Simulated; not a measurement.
# UB2PLYP/STO-3G run of CH4N (SMILES [CH2]N)

What is the electronic atomisation energy of CH4N at UB2PLYP/STO-3G? 

Program for the calculation: unnamed code.

44 further runs of the same task are left out: 1 that didn't finish, 43 set aside as unsound or not needed.

## (1) The structure to begin with

CH4N has 6 atoms, charge 0, and is taken as a doublet. As SMILES, `[CH2]N`. The coordinates come from a PBE0-D4/def2-TZVP relaxation. This is one conformer, not always the lowest.

Bond lengths: C1–N2 1.386 Å, C1–H3 1.082 Å, C1–H4 1.082 Å, N2–H5 1.008 Å, N2–H6 1.008 Å. Angles: C1–N2–H5 115.5°, C1–N2–H6 115.5°, N2–C1–H3 116.9°, N2–C1–H4 116.8°, H5–N2–H6 111.4°, H3–C1–H4 118.6°.

## (2) A single-point energy at UB2PLYP/STO-3G

File molecule.yaml:

```yaml
basis:
  gaussian: {orbitals: STO-3G}
crystal:
  periodic: [false, false, false]
  atoms:
    - {symbol: C, position_ang: [-0.319900, -0.571400, -0.195400]}
    - {symbol: N, position_ang: [0.368400, 0.544400, 0.254100]}
    - {symbol: H, position_ang: [-1.285500, -0.763000, 0.252600]}
    - {symbol: H, position_ang: [0.275200, -1.412900, -0.523600]}
    - {symbol: H, position_ang: [1.200400, 0.778600, -0.264400]}
    - {symbol: H, position_ang: [-0.196500, 1.360300, 0.430400]}
magnetization: {spin_polarized: true, initial_magnetization: 1}
hamiltonian: {xc: {name: B2PLYP}}
correlation: {frozen_orbitals: {C: 1, H: 0, "N": 1}}
accuracy: high
```

On the command line:

```
$ dft run molecule.yaml --threads 1 --pin off --max-ram 2610MiB --events-out events.jsonl --progress --plain --runs-dir runs
```

Output:

```text
Warning: RAYON_NUM_THREADS=1 ignored (pool sized by the plan → 1); use --threads N
Functional definition: B2PLYP
  name "B2PLYP"
  parameter a = 0.53
  parameter c = 0.27
  exchange = (1 - a)*b88_x + a*exact_x
  correlation = (1 - c)*lyp_c + c*(mp2_os + mp2_ss)
231 factors; integrals over basis functions are off by at most 7.9e-9 eV
mean field evaluation 1: about -2551.2757 eV, gradient 5.8e0 eV
mean field evaluation 2: about -2551.3010 eV, gradient 5.8e0 eV
mean field evaluation 4: about -2551.6292 eV, gradient 6.6e-1 eV
mean field evaluation 8: about -2551.6364 eV, gradient 1.6e-2 eV
mean field evaluation 16: about -2551.6364 eV, gradient 1.1e-6 eV
mean field -2551.63637073 eV, -93.7709070631 hartree, gradient 5.5e-9 eV, S^2 0.753596; 0 other end points of the search recorded, 0 dependent functions left out
2 core orbitals not correlated: weight in the atoms' cores, before any rotation towards them, 1.000 or more for the frozen orbitals, at most 0.000 for the correlated occupied ones
reference -2551.63638758 eV, -93.7709076823 hartree; 7, 6 occupied and 5, 6 virtual orbitals, 231 factors
second order -2.90482117 eV of doubles, -0.00000000 eV of singles
Total energy: -2552.42068930 eV, -93.7997302387 hartree
```

Wall time 1.4 s (1 thread of Arm Neoverse V1, shared host); peak memory 0.12 GiB.

## (3) The C atom

File job.yaml:

```yaml
crystal:
  periodic: [false, false, false]
  atoms:
    - {symbol: C, position_ang: [0.000000, 0.000000, 0.000000]}
basis:
  gaussian:
    orbitals: STO-3G
magnetization:
  spin_polarized: true
  initial_magnetization: 2
hamiltonian:
  xc: {name: B2PLYP}
correlation:
  frozen_orbitals: {C: 1}
accuracy: high
```

On the command line:

```
$ dft run job.yaml --threads 1 --pin off --max-ram 2610MiB --events-out events.jsonl --progress --plain --runs-dir runs
```

Output, cut to the lines that bear on the results:

```text
Warning: RAYON_NUM_THREADS=1 ignored (pool sized by the plan → 1); use --threads N
[... 6 set-up lines as earlier in the session ...]
15 factors; integrals over basis functions are off by at most 9.8e-10 eV
mean field evaluation 1: about -1015.0965 eV, gradient 6.4e-13 eV
mean field evaluation 2: about -1015.0965 eV, gradient 3.0e-12 eV
mean field -1015.09654004 eV, -37.3041097892 hartree, gradient 0.0e0 eV, S^2 2.000000; 0 other end points of the search recorded, 0 dependent functions left out
1 core orbitals not correlated: weight in the atoms' cores, before any rotation towards them, 1.000 or more for the frozen orbitals, at most 0.000 for the correlated occupied ones
reference -1015.09654847 eV, -37.3041100992 hartree; 3, 1 occupied and 1, 3 virtual orbitals, 15 factors
second order -0.37768834 eV of doubles, 0.00000000 eV of singles
Total energy: -1015.19852433 eV, -37.3078576427 hartree
```

Wall time 0.16 s (1 thread of Arm Neoverse V1, shared host).

## (4) The H atom

File in.yaml:

```yaml
crystal:
  periodic: [false, false, false]
  atoms:
    - {symbol: H, position_ang: [0.000000, 0.000000, 0.000000]}
basis:
  gaussian:
    orbitals: STO-3G
magnetization:
  spin_polarized: true
  initial_magnetization: 1
hamiltonian:
  xc: {name: B2PLYP}
correlation:
  frozen_orbitals: {H: 0}
accuracy: high
```

On the command line:

```
$ dft run in.yaml --threads 1 --pin off --max-ram 2610MiB --events-out events.jsonl --progress --plain --runs-dir runs
```

Output, cut to the lines that bear on the results:

```text
Warning: RAYON_NUM_THREADS=1 ignored (pool sized by the plan → 1); use --threads N
[... 6 set-up lines as earlier in the session ...]
1 factors; integrals over basis functions are off by at most 4.6e-10 eV
mean field evaluation 1: about -12.6472 eV, gradient 0.0e0 eV
mean field evaluation 2: about -12.6472 eV, gradient 0.0e0 eV
mean field -12.64721158 eV, -0.4647764528 hartree, gradient 0.0e0 eV, S^2 0.750000; 0 other end points of the search recorded, 0 dependent functions left out
reference -12.64722010 eV, -0.4647767659 hartree; 1, 0 occupied and 0, 1 virtual orbitals, 1 factors
second order 0.00000000 eV of doubles, 0.00000000 eV of singles
Total energy: -12.64722010 eV, -0.4647767659 hartree
```

Run time: 0.08 s. Hardware: 1 thread of Arm Neoverse V1, shared host.

## (5) The N atom at the same level

File run.yaml:

```yaml
crystal:
  periodic: [false, false, false]
  atoms:
    - {symbol: N, position_ang: [0.000000, 0.000000, 0.000000]}
basis:
  gaussian:
    orbitals: STO-3G
correlation:
  frozen_orbitals: {"N": 1}
accuracy: high
magnetization:
  spin_polarized: true
  initial_magnetization: 3
hamiltonian:
  xc: {name: B2PLYP}
```

Run the same way, it converges to -53.83561 Eh (log not shown).

## (6) Results

Level: UB2PLYP/STO-3G, 2 core orbitals frozen.

```
                     quantity         value
       molecule: total energy  -93.79973 Eh
               molecule: ⟨S²⟩         0.754
         C atom: total energy  -37.30786 Eh
                 C atom: ⟨S²⟩         2.000
         H atom: total energy   -0.46478 Eh
                 H atom: ⟨S²⟩         0.750
         N atom: total energy  -53.83561 Eh
                 N atom: ⟨S²⟩         3.750
electronic atomisation energy     21.692 eV
```

What this shows: Taking the molecule apart into free atoms costs 21.69 eV (500 kcal/mol), before zero-point energy and without spin-orbit coupling. In a minimal basis such a difference can be off by several eV, whatever the method.
